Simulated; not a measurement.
**Li3YSb2: structure types compared**

Which of 2 starting structures gives the lowest energy for Li3YSb2? Each is relaxed alike.

Computed with an electronic-structure code (DFT PBE, scalar-relativistic, plane waves, PAW, unless a step's input says otherwise).

1 further run of the same task is left out (it didn't finish).

### Step 1. The starting structure

Symmetry: P6/mmm, No. 191, hexagonal system. The conventional cell has a = 5.775 Å, b = 5.775 Å, c = 4.431 Å, α = 90.00°, β = 90.00°, γ = 120.00°. Around Li (site symmetry mmm) lie 4 Sb at 2.77 Å and 4 Li at 2.89 Å. Y (site symmetry 6/mmm) is surrounded by 6 Sb at 3.33 Å and 12 Li at 3.64 Å. Sb (site symmetry -6m2) is surrounded by 6 Li at 2.77 Å and 3 Y at 3.33 Å and 3 Sb at 3.33 Å.

As a file:

```
CELL_PARAMETERS angstrom
5.77503 0.00000 0.00000
-2.88752 5.00132 0.00000
0.00000 0.00000 4.43146
ATOMIC_POSITIONS crystal
Li 0.50000 0.00000 0.50000
Li 0.50000 0.50000 0.50000
Li 0.00000 0.50000 0.50000
Y 0.00000 0.00000 0.00000
Sb 0.33333 0.66667 0.00000
Sb 0.66667 0.33333 0.00000
```

This is candidate A: LaAl3Pd2 type (P6/mmm, No. 191).

### Step 2. A first look at the start (candidate A)

Input file input.yaml:

```yaml
crystal:
  lattice:
    - [5.7750326361, 0.0, 0.0]
    - [-2.887516318, 5.0013249706, 0.0]
    - [0.0, 0.0, 4.4314631752]
  atoms:
    - { symbol: Li, position: [0.5, 0.0, 0.5] }
    - { symbol: Li, position: [0.5, 0.5, 0.5] }
    - { symbol: Li, position: [0.0, 0.5, 0.5] }
    - { symbol: "Y", position: [0.0, 0.0, 0.0] }
    - { symbol: Sb, position: [0.3333333333, 0.6666666667, 0.0] }
    - { symbol: Sb, position: [0.6666666667, 0.3333333333, 0.0] }
basis:
  ecutwfc: 420
kpoints:
  mp_grid: { grid: [6, 6, 4] }
hamiltonian:
  xc: pbe
scf:
  occupations: { method: gaussian, width: 0.1 }
  lower_state_search: "off"
output:
  forces: true
  stress: true
  eigenvalues: true
```

Command:

```
$ dft run input.yaml --threads 1 --pin off --max-ram 2560MiB --backend cpu --events-out ev --progress --plain --runs-dir out
```

The program printed, shortened:

```text
Warning: RAYON_NUM_THREADS=1 ignored (pool sized by the plan → 1); use --threads N
[...]
Pseudopotentials: kind: paw
Pseudopotential: Li, paw, valence charge 3, recommended cutoff 420 eV (normal), Li.paw
Pseudopotential: Y, paw, valence charge 11, recommended cutoff 420 eV (normal), Y.paw
Pseudopotential: Sb, paw, valence charge 15, recommended cutoff 420 eV (normal), Sb.paw
Functional definition: PBE
[...]
Crystal: 6 atoms, lattice volume = 127.993 Å³
Basis set: ecut = 420 eV, 2547 PW (Γ), exchange–correlation on 80×80×60 points (8 copies of the dense FFT grid, shifted against one another)
Bands: 31, of which v1, the nominal top of the filled ones, is band 25 counted from 1 (24 counted from 0)
Symmetry: 24 space group operations
[...]
SCF converged after 6 iterations
Free energy (F): -17434.690155 eV
[...]
E sigma→0 (E₀):  -17434.676922 eV
Entropy (-TS):   -0.026467 eV (-4.411 meV/atom)
Fermi energy:    7.872244 eV
[...]
--- Forces (eV/Å), atoms counted from 1 ---
  atom   1  Li     0.00000000     0.00000000     0.00000000
  atom   2  Li     0.00000000     0.00000000     0.00000000
  atom   3  Li     0.00000000    -0.00000000     0.00000000
  atom   4  Y      0.00000000     0.00000000     0.00000000
  atom   5  Sb     0.00000000    -0.00000000    -0.00000000
  atom   6  Sb    -0.00000000     0.00000000     0.00000000
[...]
--- Stress (GPa, compression-positive) ---
        0.932940       0.000000       0.000000
        0.000000       0.932940       0.000000
        0.000000       0.000000       2.091790
  P = ⅓ Tr σ = 1.3192 GPa (13.192 kbar)
--- Band table (eV; the first three rows and the last of 21) ---
[...]
```

Wall time 4.9 s (1 thread of Arm Neoverse V1, shared host); peak memory 0.4 GiB.

The probe gives pressure 1.3 GPa, largest force 0.00 eV/Å, gap on this mesh none (metal). By this gap the next run takes a mesh of 6×6×8.

### Step 3. The relaxation (candidate A)

input.yaml, as its differences from that of step 2:

```diff
@@ -15,3 +15,3 @@
 kpoints:
-  mp_grid: { grid: [6, 6, 4] }
+  mp_grid: { grid: [6, 6, 8] }
 hamiltonian:
@@ -20,3 +20,2 @@
   occupations: { method: gaussian, width: 0.1 }
-  lower_state_search: "off"
 output:
@@ -25 +24,6 @@
   eigenvalues: true
+relax:
+  adjacent_minimum: "off"
+  f_tol: 0.01
+  max_steps: 80
+  cell: { stress_tol: 0.05 }
```

Command:

```
$ dft run input.yaml --threads 1 --pin off --max-ram 2560MiB --backend cpu --events-out ev --progress --plain --runs-dir out
```

The program printed:

```text
Warning: RAYON_NUM_THREADS=1 ignored (pool sized by the plan → 1); use --threads N
Engine: dft, aarch64-unknown-linux-gnu
[... 5 set-up lines as earlier in the session ...]
  parameter kappa = 0.804
  parameter beta = 0.06672455060314922
  exchange = pbe_x(kappa = kappa, mu = beta*pi^2/3)
  correlation = pbe_c(beta = beta)
Crystal: 6 atoms, lattice volume = 127.993 Å³
Basis set: ecut = 420 eV, 2547 PW (Γ), exchange–correlation on 80×80×60 points (8 copies of the dense FFT grid, shifted against one another)
Bands: 31, of which v1, the nominal top of the filled ones, is band 25 counted from 1 (24 counted from 0)
[... 1 set-up line as earlier in the session ...]
Space group: P6/mmm (ITA 191), of the structure as read, at distance tolerance 5.0e-5 Å
k-points: 35 of 288
Non-local potential: Li, projectors of the file, l = 0: 3, l = 1: 2, l = 2: 1
Non-local potential: Y, projectors of the file, l = 0: 3, l = 1: 2, l = 2: 2, l = 3: 1
Non-local potential: Sb, projectors of the file, l = 0: 2, l = 1: 2, l = 2: 2, l = 3: 2
PAW form: soft (Blöchl's): semilocal exchange-correlation on the pseudo side does not see the compensation charge
PAW one-centre angular grid: Li, 110 points (default); XC on 64 Gauss nodes
PAW one-centre angular grid: Y, 590 points (default); XC on 64 Gauss nodes
PAW one-centre angular grid: Sb, 590 points (default); XC on 64 Gauss nodes
Initial density: superposition of atomic densities (neutral atoms: chi_scale 0, normalization atom), corrected by the library's trained network
Initial wavefunctions: pseudopotential atomic-orbital guess
Functional: x = pbe(κ = 0.804, μ = 0.2195149727645171), c = pbe(β = 0.06672455060314922)
SCF iter   1: F=—  HF=-17434.673832 eV  |F-HF|=—  |Δ(HF+E_count)|=         —  Δρ=1.96e-3  dr2=5.79e-3  ethr=1.77e-3  ⟨swp⟩=6.5  Hψ=5149  notcnv=0
preconditioner: auto → Kerker (q_TF=auto, 2.333 Å⁻¹)  [metal: Δε(μ)=0.014 eV  Ē_g=6.217 eV  σ=0.100 eV  W_gap=0.08  n_scr=26 (ndim 8)  ℏωp=13.1 eV  f_vac=0.000  D(μ)=4.86/eV (n_scr^D=44)]
SCF iter   2: F=—  HF=-17434.673385 eV  |F-HF|=—  |Δ(HF+E_count)|=   4.47e-4  Δρ=1.23e-3  dr2=2.69e-3  ethr=1.16e-5  ⟨swp⟩=2.0  Hψ=1592  notcnv=0  defer=1
SCF iter   3: F=—  HF=-17434.673368 eV  |F-HF|=—  |Δ(HF+E_count)|=   1.64e-5  Δρ=2.45e-4  dr2=8.11e-5  ethr=5.39e-6  ⟨swp⟩=2.0  Hψ=1326  notcnv=0  defer=1
SCF iter   4: F=—  HF=-17434.673379 eV  |F-HF|=—  |Δ(HF+E_count)|=   1.06e-5  Δρ=9.46e-5  dr2=1.99e-5  ethr=1.62e-7  ⟨swp⟩=2.0  Hψ=1682  notcnv=0  defer=2
SCF iter   5: F=—  HF=-17434.673377 eV  |F-HF|=—  |Δ(HF+E_count)|=   2.18e-6  Δρ=3.12e-5  dr2=2.27e-6  ethr=3.99e-8  ⟨swp⟩=2.0  Hψ=1264  notcnv=0  defer=2
SCF iter   6: F=—  HF=-17434.673377 eV  |F-HF|=—  |Δ(HF+E_count)|=   2.62e-7  Δρ=7.52e-6  dr2=1.09e-7  ethr=4.55e-9  ⟨swp⟩=3.0  Hψ=1820  notcnv=0  defer=2
SCF iter   7: F=-17434.673377 eV  HF=-17434.673377 eV  |F-HF|=1.38e-10  |Δ(HF+E_count)|=   8.46e-9  Δρ=1.46e-6  dr2=3.86e-9  ethr=2.00e-10  ⟨swp⟩=8.0  Hψ=4101  notcnv=0
SCF 1 converged in 7 iterations: F = -17434.673377 eV  dr2 = 3.86e-9
relax step   1: F+E_penalty+E_count = -17434.67337655 eV  Δ(F+E_penalty+E_count) = +0.000e0 eV  max|allowed force component| = 1.095e-16 eV/Å  Δτ_max = 0.0000 Å  P = +1.414 GPa  Ω = 127.993 Å³  (7 SCF iters, dr2 threshold 1.00e-7 eV, accepted)
Crystal: 6 atoms, lattice volume = 135.097 Å³
Basis set: ecut = 420 eV, 2607 PW (Γ), exchange–correlation on 80×80×60 points (8 copies of the dense FFT grid, shifted against one another)
Initial density: handed on by an earlier stage of this run
Initial wavefunctions: those handed on with the density
iter 1 solved again at ethr=4.07e-5 eV; its pass at ethr=3.10e-3 eV (dr2=2.03e-2 eV) is discarded
SCF iter   1: F=—  HF=-17434.697480 eV  |F-HF|=—  |Δ(HF+E_count)|=         —  Δρ=2.35e-3  dr2=2.39e-2  ethr=4.07e-5  ⟨swp⟩=2.2  Hψ=5751  notcnv=0
preconditioner: auto → Kerker (q_TF=auto, 2.312 Å⁻¹)  [metal: Δε(μ)=0.003 eV  Ē_g=6.043 eV  σ=0.100 eV  W_gap=0.02  n_scr=26 (ndim 8)  ℏωp=12.8 eV  f_vac=0.000  D(μ)=5.04/eV (n_scr^D=44)]
SCF iter   2: F=—  HF=-17434.692515 eV  |F-HF|=—  |Δ(HF+E_count)|=   4.97e-3  Δρ=1.36e-3  dr2=7.60e-3  ethr=4.07e-5  ⟨swp⟩=1.7  Hψ=1118  notcnv=0
SCF iter   3: F=—  HF=-17434.690343 eV  |F-HF|=—  |Δ(HF+E_count)|=   2.17e-3  Δρ=3.33e-4  dr2=5.35e-4  ethr=1.52e-5  ⟨swp⟩=2.0  Hψ=1340  notcnv=0
SCF iter   4: F=—  HF=-17434.690262 eV  |F-HF|=—  |Δ(HF+E_count)|=   8.09e-5  Δρ=1.38e-4  dr2=7.35e-5  ethr=1.07e-6  ⟨swp⟩=2.0  Hψ=1331  notcnv=0
SCF iter   5: F=—  HF=-17434.690240 eV  |F-HF|=—  |Δ(HF+E_count)|=   2.16e-5  Δρ=3.71e-5  dr2=2.95e-6  ethr=1.47e-7  ⟨swp⟩=2.3  Hψ=1619  notcnv=0
SCF iter   6: F=-17434.690240 eV  HF=-17434.690240 eV  |F-HF|=2.56e-8  |Δ(HF+E_count)|=   4.15e-7  Δρ=1.01e-5  dr2=2.10e-7  ethr=1.20e-9  ⟨swp⟩=7.3  Hψ=5038  notcnv=0
SCF 2 converged in 6 iterations: F = -17434.690240 eV  dr2 = 2.10e-7
relax step   2: F+E_penalty+E_count = -17434.69023999 eV  Δ(F+E_penalty+E_count) = -1.686e-2 eV  max|allowed force component| = 1.095e-16 eV/Å  Δτ_max = 0.0000 Å  P = -0.754 GPa  Ω = 135.097 Å³  energy of the carried Pulay correction = -6.993e-4 eV  (6 SCF iters, dr2 threshold 6.00e-7 eV, accepted)
Crystal: 6 atoms, lattice volume = 132.557 Å³
Basis set: ecut = 420 eV, 2595 PW (Γ), exchange–correlation on 80×80×60 points (8 copies of the dense FFT grid, shifted against one another)
iter 1 solved again at ethr=4.66e-6 eV; its pass at ethr=3.10e-3 eV (dr2=2.33e-3 eV) is discarded
SCF iter   1: F=—  HF=-17434.697611 eV  |F-HF|=—  |Δ(HF+E_count)|=         —  Δρ=7.62e-4  dr2=2.54e-3  ethr=4.66e-6  ⟨swp⟩=1.9  Hψ=5545  notcnv=0
preconditioner: auto → Kerker (q_TF=auto, 2.319 Å⁻¹)  [metal: Δε(μ)=0.011 eV  Ē_g=6.077 eV  σ=0.100 eV  W_gap=0.06  n_scr=26 (ndim 8)  ℏωp=12.9 eV  f_vac=0.000  D(μ)=5.02/eV (n_scr^D=44)]
SCF iter   2: F=—  HF=-17434.697067 eV  |F-HF|=—  |Δ(HF+E_count)|=   5.44e-4  Δρ=4.32e-4  dr2=7.45e-4  ethr=4.66e-6  ⟨swp⟩=1.7  Hψ=1125  notcnv=0
SCF iter   3: F=—  HF=-17434.696855 eV  |F-HF|=—  |Δ(HF+E_count)|=   2.12e-4  Δρ=9.21e-5  dr2=3.71e-5  ethr=1.49e-6  ⟨swp⟩=2.0  Hψ=1341  notcnv=0
SCF iter   4: F=—  HF=-17434.696895 eV  |F-HF|=—  |Δ(HF+E_count)|=   4.01e-5  Δρ=3.59e-5  dr2=5.28e-6  ethr=7.42e-8  ⟨swp⟩=2.0  Hψ=1302  notcnv=0
SCF iter   5: F=-17434.696894 eV  HF=-17434.696894 eV  |F-HF|=8.19e-8  |Δ(HF+E_count)|=   1.46e-6  Δρ=9.77e-6  dr2=2.25e-7  ethr=1.20e-9  ⟨swp⟩=4.1  Hψ=4580  notcnv=0
the search or the solves at the SCF's close seem to have found levels that the self-consistency loop had missed (the run counts 1). By its estimate they hold under 1e-12 electrons; where the run keeps them, the occupations were computed again with them
SCF 3 converged in 5 iterations: F = -17434.696894 eV  dr2 = 2.25e-7
relax step   3: F+E_penalty+E_count = -17434.69689364 eV  Δ(F+E_penalty+E_count) = -6.654e-3 eV  max|allowed force component| = 9.483e-17 eV/Å  Δτ_max = 0.0000 Å  P = -0.018 GPa  Ω = 132.557 Å³  energy of the carried Pulay correction = -4.516e-4 eV  (5 SCF iters, dr2 threshold 6.00e-7 eV, accepted)
Crystal: 6 atoms, lattice volume = 132.469 Å³
iter 1 solved again at ethr=3.24e-8 eV; its pass at ethr=3.10e-3 eV (dr2=1.62e-5 eV) is discarded
SCF iter   1: F=—  HF=-17434.696910 eV  |F-HF|=—  |Δ(HF+E_count)|=         —  Δρ=7.87e-5  dr2=2.53e-5  ethr=3.24e-8  ⟨swp⟩=3.0  Hψ=5481  notcnv=0
preconditioner: auto → Kerker (q_TF=auto, 2.319 Å⁻¹)  [metal: Δε(μ)=0.004 eV  Ē_g=6.089 eV  σ=0.100 eV  W_gap=0.02  n_scr=26 (ndim 8)  ℏωp=12.9 eV  f_vac=0.000  D(μ)=5.06/eV (n_scr^D=44)]
SCF iter   2: F=—  HF=-17434.696954 eV  |F-HF|=—  |Δ(HF+E_count)|=   4.42e-5  Δρ=4.94e-5  dr2=1.10e-5  ethr=3.24e-8  ⟨swp⟩=1.8  Hψ=1144  notcnv=0
SCF iter   3: F=—  HF=-17434.696951 eV  |F-HF|=—  |Δ(HF+E_count)|=   3.14e-6  Δρ=1.22e-5  dr2=5.78e-7  ethr=2.19e-8  ⟨swp⟩=2.0  Hψ=1332  notcnv=0
SCF iter   4: F=—  HF=-17434.696950 eV  |F-HF|=—  |Δ(HF+E_count)|=   1.58e-7  Δρ=4.83e-6  dr2=5.20e-8  ethr=1.16e-9  ⟨swp⟩=2.8  Hψ=1714  notcnv=0
SCF iter   5: F=-17434.696950 eV  HF=-17434.696950 eV  |F-HF|=4.91e-10  |Δ(HF+E_count)|=   1.34e-8  Δρ=1.32e-6  dr2=3.45e-9  ethr=4.45e-11  ⟨swp⟩=4.6  Hψ=3673  notcnv=0
the search or the solves at the SCF's close seem to have found levels that the self-consistency loop had missed (the run counts 1). By its estimate they hold under 1e-12 electrons; where the run keeps them, the occupations were computed again with them
SCF 4 converged in 5 iterations: F = -17434.696950 eV  dr2 = 3.45e-9
relax step   4: F+E_penalty+E_count = -17434.69695047 eV  Δ(F+E_penalty+E_count) = -5.683e-5 eV  max|allowed force component| = 6.476e-17 eV/Å  Δτ_max = 0.0000 Å  P = -0.001 GPa  Ω = 132.469 Å³  energy of the carried Pulay correction = -4.437e-4 eV  (5 SCF iters, dr2 threshold 2.22e-8 eV, accepted)
Basis set: ecut = 420 eV, 2595 PW (Γ), exchange–correlation on 80×80×64 points (8 copies of the dense FFT grid, shifted against one another)
Initial wavefunctions: pseudopotential atomic-orbital guess (no wavefunctions were taken with the density)
iter 1 solved again at ethr=4.29e-8 eV; its pass at ethr=3.10e-3 eV (dr2=2.15e-5 eV) is discarded
SCF iter   1: F=—  HF=-17434.697340 eV  |F-HF|=—  |Δ(HF+E_count)|=         —  Δρ=5.43e-5  dr2=1.50e-7  ethr=4.29e-8  ⟨swp⟩=3.8  Hψ=7923  notcnv=0
preconditioner: auto → Kerker (q_TF=auto, 2.319 Å⁻¹)  [metal: Δε(μ)=0.005 eV  Ē_g=6.088 eV  σ=0.100 eV  W_gap=0.03  n_scr=26 (ndim 8)  ℏωp=12.9 eV  f_vac=0.000  D(μ)=5.06/eV (n_scr^D=44)]
SCF iter   2: F=—  HF=-17434.697355 eV  |F-HF|=—  |Δ(HF+E_count)|=   1.49e-5  Δρ=2.76e-5  dr2=3.90e-8  ethr=3.01e-10  ⟨swp⟩=2.0  Hψ=1966  notcnv=0
SCF iter   3: F=—  HF=-17434.697362 eV  |F-HF|=—  |Δ(HF+E_count)|=   6.78e-6  Δρ=8.09e-7  dr2=4.20e-10  ethr=7.81e-11  ⟨swp⟩=3.0  Hψ=1961  notcnv=0
SCF iter   4: F=—  HF=-17434.697362 eV  |F-HF|=—  |Δ(HF+E_count)|=   2.07e-9  Δρ=2.21e-7  dr2=6.41e-11  ethr=1.00e-12  ⟨swp⟩=6.8  Hψ=4290  notcnv=0
SCF iter   5: F=-17434.697362 eV  HF=-17434.697362 eV  |F-HF|=3.64e-12  |Δ(HF+E_count)|=  1.06e-10  Δρ=5.55e-8  dr2=4.62e-12  ethr=1.00e-12  ⟨swp⟩=4.0  Hψ=3267  notcnv=0
SCF 5 converged in 5 iterations: F = -17434.697362 eV  dr2 = 4.62e-12
relax step   5: F+E_penalty+E_count = -17434.69736154 eV  Δ(F+E_penalty+E_count) = -4.111e-4 eV  max|allowed force component| = 8.635e-17 eV/Å  Δτ_max = 0.0000 Å  P = -0.003 GPa  Ω = 132.469 Å³  stress off target by 1.12e-2 GPa  SCF on the basis re-selected at this cell (its energy is not comparable with the rows above)  (5 SCF iters)
basis re-selected at this cell: Δ(F+E_penalty+E_count) = -4.111e-4 eV, ΔP = -0.002 GPa vs the last step (what re-selecting the basis moved, of the pressure what is left beyond the Pulay correction that the steps carried, after the strain that the cell walked since its last selection, with what the two solves' SCF thresholds leave and, on support functions, any second-order correction that the steps lacked; it is no measure of the basis error at this ecutwfc). The dense FFT grid was sized anew with the basis: this SCF ran on 40×40×32 points, the steps before it on 40×40×30, so part of this shift can come from that change (see relax.cell in the input reference). This SCF's stress stands 1.12e-2 GPa from its target on what of the cell is left free (relax.cell.stress_tol is 5.00e-2 GPa) and its largest allowed force component is 8.64e-17 eV/Å (relax.f_tol is 1.00e-2 eV/Å): within both
SCF converged after 5 iterations
Free energy (F): -17434.697362 eV
Harris-Foulkes:  -17434.697362 eV  (|F-HF|=3.64e-12)
Internal energy: -17434.672078 eV  (E = F + TS)
E sigma→0 (E₀):  -17434.684720 eV
Entropy (-TS):   -0.025284 eV (-4.214 meV/atom)
Fermi energy:    7.545771 eV
--- Per-component energies (eV) ---
  E_band       = -753.563258
  E_kinetic    = 785.591247
  E_local      = -4638.886259  (includes V_loc(G=0)·N_el)
  E_nonlocal   = 675.857373
  E_hartree    = 1970.988256
  E_xc         = -482.942974
  E_vxc        = -433.966907  (∫ρ·V_xc dr)
  E_paw        = -12041.235604  (= ΣΔE_a)
  E_vpaw       = -1084.135200  (= ΣTr[D̂ρ^β])
  E_aug_tail   = 0.000047  (compensation charges beyond the density's cutoff)
  E_ewald      = -3704.044163
  E_smearing   = -0.025284  (= −TS)
  E_closure    = 0.000000  (closes the sum)
  Σ components = -17434.697362   (vs F -17434.697362, Δ=0.00e0)
--- Forces (eV/Å), atoms counted from 1 ---
  atom   1  Li     0.00000000     0.00000000     0.00000000
  atom   2  Li    -0.00000000     0.00000000     0.00000000
  atom   3  Li     0.00000000    -0.00000000     0.00000000
  atom   4  Y     -0.00000000     0.00000000     0.00000000
  atom   5  Sb    -0.00000000     0.00000000     0.00000000
  atom   6  Sb     0.00000000    -0.00000000    -0.00000000
  max |Σ_I F_I| component: 3.70e-17 eV/Å
--- Stress (GPa, compression-positive) ---
       -0.010268      -0.000000      -0.000000
       -0.000000      -0.010268      -0.000000
       -0.000000      -0.000000       0.011184
  P = ⅓ Tr σ = -0.0031 GPa (-0.031 kbar)
--- Band table (eV; the first three rows and the last of 35) ---
  k-point 0: bands = ["-38.5639", "-38.5469", "-38.5469", "-35.6623", "-20.8987", "-20.8987", "-20.8744", "-20.8744", "-20.8521", "-20.8521", "-20.8461", "-20.8360", "-20.8360", "-20.8155", "-15.6768", "-15.5813", "-15.5813", "-2.8447", "-0.0720", "4.0653", "4.0653", "5.1772", "6.5412", "6.5412", "6.7216", "8.3044", "9.5414", "9.5414", "10.2412", "10.9099", "11.2483"]
  k-point 1: bands = ["-38.5639", "-38.5469", "-38.5469", "-35.6622", "-20.8987", "-20.8987", "-20.8744", "-20.8744", "-20.8520", "-20.8520", "-20.8458", "-20.8361", "-20.8361", "-20.8151", "-15.6801", "-15.5809", "-15.5809", "-2.8190", "-0.0144", "4.0714", "4.0714", "4.7572", "6.6121", "6.6121", "7.1706", "7.5341", "9.2961", "9.2961", "10.3484", "11.5782", "11.5782"]
  k-point 2: bands = ["-38.5639", "-38.5469", "-38.5469", "-35.6620", "-20.8987", "-20.8987", "-20.8743", "-20.8743", "-20.8519", "-20.8519", "-20.8450", "-20.8363", "-20.8363", "-20.8140", "-15.6883", "-15.5802", "-15.5802", "-2.7549", "0.1364", "4.0864", "4.0864", "4.0931", "6.4129", "6.8215", "6.8215", "8.0338", "8.7550", "8.7550", "10.4923", "11.5209", "11.5209"]
  k-point 34: bands = ["-38.5554", "-38.5554", "-38.5469", "-35.6616", "-20.9160", "-20.8907", "-20.8907", "-20.8552", "-20.8536", "-20.8442", "-20.8442", "-20.8349", "-20.8240", "-20.8240", "-15.6994", "-15.5849", "-15.5849", "-1.4459", "-1.4459", "3.3629", "4.1946", "4.1946", "6.5645", "6.5645", "6.9983", "8.6972", "8.6972", "10.2093", "10.2093", "10.2774", "10.3564"]
--- Relaxed structure (4 steps of the walk, 4 accepted, 1 SCFs on fresh bases) ---
  F+E_penalty+E_count = -17434.69736154 eV   max|allowed force component| = 8.635e-17 eV/Å   (the final SCF, on the basis selected at the relaxed cell)
  cell:  # Å, volume = 132.4690 Å³
    - [5.810392818637989, -2.9044135529219997e-11, 3.049128996792776e-18]
    - [-2.905196409293841, 5.031947786921689, -1.5245644983831875e-18]
    - [2.3397448494377464e-18, 6.774107240198861e-34, 4.530776877244735]
  atoms:
    - { symbol: Li, position: [0.49999999999999994, -4.05058982459088e-28, 0.49999999999999994] }
    - { symbol: Li, position: [0.5, 0.4999999999999999, 0.49999999999999994] }
    - { symbol: Li, position: [-2.0134136559057617e-19, 0.49999999999999983, 0.49999999999999994] }
    - { symbol: Y, position: [-2.5293822742238676e-35, 1.2889615344333757e-34, 0.0] }
    - { symbol: Sb, position: [0.33333333333333337, 0.6666666666666666, 2.059088737532438e-34] }
    - { symbol: Sb, position: [0.6666666666666667, 0.33333333333333326, -9.62964972193618e-35] }
```

Wall time 43 s (1 thread of Arm Neoverse V1, shared host); peak memory 0.45 GiB.

Step by step:

```
step  E - E(step 1) (eV/cell)  largest force component (eV/Å)  pressure (GPa)  volume (Å³)
   1                   0.0000                          0.0000            1.41       127.99
   2                  -0.0169                          0.0000           -0.75       135.10
   3                  -0.0235                          0.0000           -0.02       132.56
   4                  -0.0236                          0.0000            0.00       132.47
   5                  -0.0240                          0.0000            0.00       132.47
```

Step 1 is the start. Step 5 repeats the geometry before it on a plane-wave basis chosen anew for that cell, so its energy need not be comparable with the rows above.

|  | before | after | change |
| --- | --- | --- | --- |
| a (Å) | 5.775 | 5.810 | +0.6 % |
| b (Å) | 5.775 | 5.810 | +0.6 % |
| c (Å) | 4.431 | 4.531 | +2.2 % |
| volume (Å³/atom) | 21.33 | 22.08 | +3.5 % |
| shortest distance (Å) | 2.773 | 2.819 | +1.7 % |
| space group (0.01 Å) | P6/mmm | P6/mmm | same |

The run keeps the 24 symmetry operations of the start, so it could not have lowered the symmetry.

[end of part 1 of 2]
